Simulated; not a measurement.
# Fe2Ni: what a guessed cell relaxes into, part 3 of 4

Aim: relax a trial structure of Fe2Ni and see where it ends.

DFT PBE, scalar-relativistic, plane waves, PAW. The steps go on from the part before.

## 4. Another rough relaxation

The end of the coarse run is made exact in the group found at a tolerance of 0.06 Å and reduced to its primitive cell.

input.yaml

```yaml
crystal:
  lattice:
    - [2.5806100166, -3.272503764, 0.0]
    - [2.5806100166, 3.272503764, 0.0]
    - [0.0, 0.0, 2.5031781746]
  atoms:
    - { symbol: Fe, position: [0.0, 0.5, 0.5], spin: -3.1 }
    - { symbol: Fe, position: [0.5, 0.0, 0.5], spin: -3.1 }
    - { symbol: Ni, position: [0.5, 0.5, 0.0], spin: -0.82 }
basis:
  ecutwfc: 420
kpoints:
  mp_grid: { grid: [4, 4, 6] }
hamiltonian:
  xc: pbe
scf:
  occupations: { method: gaussian, width: 0.1 }
  lower_state_search: "off"
output:
  forces: true
  stress: true
  eigenvalues: true
  populations: true
magnetization:
  spin_polarized: true
relax:
  adjacent_minimum: "off"
  f_tol: 0.04
  max_steps: 70
  cell: { stress_tol: 0.4 }
```

Started as:

```
> dft run input.yaml --threads 4 --pin off --max-ram 8192MiB --backend cpu --events-out ev --progress --plain --runs-dir out
```

Standard output:

```text
[... 126 lines left out ...]
SCF 6 converged in 8 iterations: F = -14799.324150 eV  dr2 = 7.28e-10
relax step   6: F+E_penalty+E_count = -14799.32415027 eV  Δ(F+E_penalty+E_count) = -1.574e-6 eV  max|allowed force component| = 1.683e-29 eV/Å  Δτ_max = 0.0000 Å  P = +0.196 GPa  Ω = 42.275 Å³  stress off target by 3.50e-1 GPa  SCF on the basis re-selected at this cell (its energy is not comparable with the rows above)  (8 SCF iters)
basis re-selected at this cell: Δ(F+E_penalty+E_count) = -1.574e-6 eV, ΔP = +0.009 GPa vs the last step (what re-selecting the basis moved, of the pressure what is left beyond the Pulay correction that the steps carried, after the strain that the cell walked since its last selection, with what the two solves' SCF thresholds leave and, on support functions, any second-order correction that the steps lacked; it is no measure of the basis error at this ecutwfc). This SCF's stress stands 3.50e-1 GPa from its target on what of the cell is left free (relax.cell.stress_tol is 4.00e-1 GPa) and its largest allowed force component is 1.68e-29 eV/Å (relax.f_tol is 4.00e-2 eV/Å): within both
SCF converged after 8 iterations
Magnetization: -6.3060 μB (21.8470 up, 28.1530 down)
Absolute magnetization: 6.6898 μB (∫|ρ↑−ρ↓|, with the PAW one-centre terms)
Spin contamination: 0.1374 ħ² per cell (⟨S²⟩ above its minimum at these occupations)
Per-site moments (μB) at R_I (Å): [(-2.8187037923142757, 1.0076882501664013), (-2.8187037923142766, 1.0076882501664013), (-0.6856445148430105, 1.0076882501664013)]
Free energy (F): -14799.324150 eV
Harris-Foulkes:  -14799.324150 eV  (|F-HF|=3.80e-10)
Internal energy: -14799.309182 eV  (E = F + TS)
E sigma→0 (E₀):  -14799.316666 eV
Entropy (-TS):   -0.014969 eV (-4.990 meV/atom)
Fermi energy:    14.127732 eV
--- Per-component energies (eV) ---
  E_band       = -932.637833
  E_kinetic    = 976.774617
  E_local      = -9435.977893  (includes V_loc(G=0)·N_el)
  E_nonlocal   = 1078.729730
  E_hartree    = 3992.063483
  E_xc         = -317.333417
  E_vxc        = -408.512013  (∫ρ·V_xc dr)
  E_paw        = -4365.563055  (= ΣΔE_a)
  E_vpaw       = -1127.781092  (= ΣTr[D̂ρ^β])
  E_aug_tail   = 0.002297  (compensation charges beyond the density's cutoff)
  E_ewald      = -6728.004942
  E_smearing   = -0.014969  (= −TS)
  E_closure    = -0.000000  (closes the sum)
  Σ components = -14799.324150   (vs F -14799.324150, Δ=0.00e0)
--- Forces (eV/Å), atoms counted from 1 ---
  atom   1  Fe    -0.00000000     0.00000000     0.00000000
  atom   2  Fe     0.00000000     0.00000000     0.00000000
  atom   3  Ni    -0.00000000     0.00000000     0.00000000
  max |Σ_I F_I| component: 5.05e-29 eV/Å
--- Stress (GPa, compression-positive) ---
        0.349906       0.000000       0.000000
        0.000000       0.174885       0.000000
        0.000000       0.000000       0.062029
  P = ⅓ Tr σ = 0.1956 GPa (1.956 kbar)
--- Band table (eV; the first three rows and the last of 56) ---
  k-point 0 ↑: bands = ["-88.8778", "-71.2116", "-71.1875", "-49.3508", "-49.2677", "-49.1577", "-37.4393", "-37.3452", "-37.3421", "-37.2047", "-37.1402", "-37.1225", "6.2422", "10.3067", "10.6950", "11.1242", "12.3488", "12.5174", "12.9580", "13.4043", "13.5014", "14.5655", "14.5852", "15.5131", "15.5177", "15.6598", "15.8689", "15.8713", "15.9176", "16.3137", "19.8596", "21.3680", "21.8420", "25.8989", "29.7645"]
  k-point 1 ↑: bands = ["-88.8746", "-71.2030", "-71.1790", "-49.3473", "-49.3000", "-49.1543", "-37.4314", "-37.3382", "-37.3347", "-37.2162", "-37.1984", "-37.1962", "6.9888", "10.7966", "11.1348", "11.4230", "12.1820", "12.5585", "12.5735", "13.2785", "13.8430", "13.9188", "14.1774", "14.5100", "14.8530", "15.6892", "15.8196", "15.9250", "17.6263", "17.9357", "21.3345", "21.4679", "22.0140", "25.7071", "26.5277"]
  k-point 2 ↑: bands = ["-88.8682", "-71.1855", "-71.1619", "-49.3644", "-49.3401", "-49.1476", "-37.4155", "-37.3667", "-37.3420", "-37.3240", "-37.3199", "-37.1855", "8.9898", "11.5550", "11.7043", "11.8864", "11.9110", "12.1824", "12.2134", "12.9639", "13.2589", "13.7803", "14.1210", "14.8534", "15.1836", "15.2570", "15.6765", "15.9415", "20.3921", "20.7462", "20.8630", "21.8734", "22.8541", "24.3466", "26.8868"]
  k-point 27 ↓: bands = ["-89.7925", "-74.4464", "-74.4259", "-50.2951", "-50.2609", "-50.0191", "-40.7019", "-40.6513", "-40.5436", "-40.4730", "-40.4521", "-40.3843", "8.9135", "9.0362", "9.8094", "9.8594", "10.0315", "11.0154", "11.7686", "12.1667", "12.1671", "12.4995", "13.2991", "13.5148", "13.6903", "13.6963", "13.9798", "14.8603", "15.0150", "17.7781", "18.7689", "20.4894", "21.0470", "23.4035", "23.7417"]
--- Relaxed structure (5 steps of the walk, 5 accepted, 1 SCFs on fresh bases) ---
  F+E_penalty+E_count = -14799.32415027 eV   max|allowed force component| = 1.683e-29 eV/Å   (the final SCF, on the basis selected at the relaxed cell)
  cell:  # Å, volume = 42.2753 Å³
    - [2.549096927071129, -3.35758533958463, 0.0]
    - [2.549096927071129, 3.35758533958463, 0.0]
    - [0.0, 0.0, 2.4696939432963427]
  atoms:
    - { symbol: Fe, position: [0.0, 0.5, 0.49999999999999994] }
    - { symbol: Fe, position: [0.5, 0.0, 0.49999999999999994] }
    - { symbol: Ni, position: [0.5, 0.5, 0.0] }
--- Löwdin populations: 3 sites ---
  site symbol       q [e]    m [muB]
     0     Fe     15.7627    -2.9111
     1     Fe     15.7627    -2.9111
     2     Ni     17.8652    -0.6640
  spilling = 0.012190 (of n_electrons = 50.000000)
```

It took 13 s on 4 threads of Arm Neoverse V1, shared host; peak memory 0.39 GiB.

By site:

| atom | moment in the atom's sphere (μB) | Löwdin electrons |
| --- | --- | --- |
| Fe1 | -2.82 | 15.76 |
| Fe2 | -2.82 | 15.76 |
| Ni3 | -0.69 | 17.87 |

The Löwdin counts miss 0.61 of the 50 electrons, which the atomic orbitals do not span, so they are no charges.

(Part 3 of 4 ends here.)
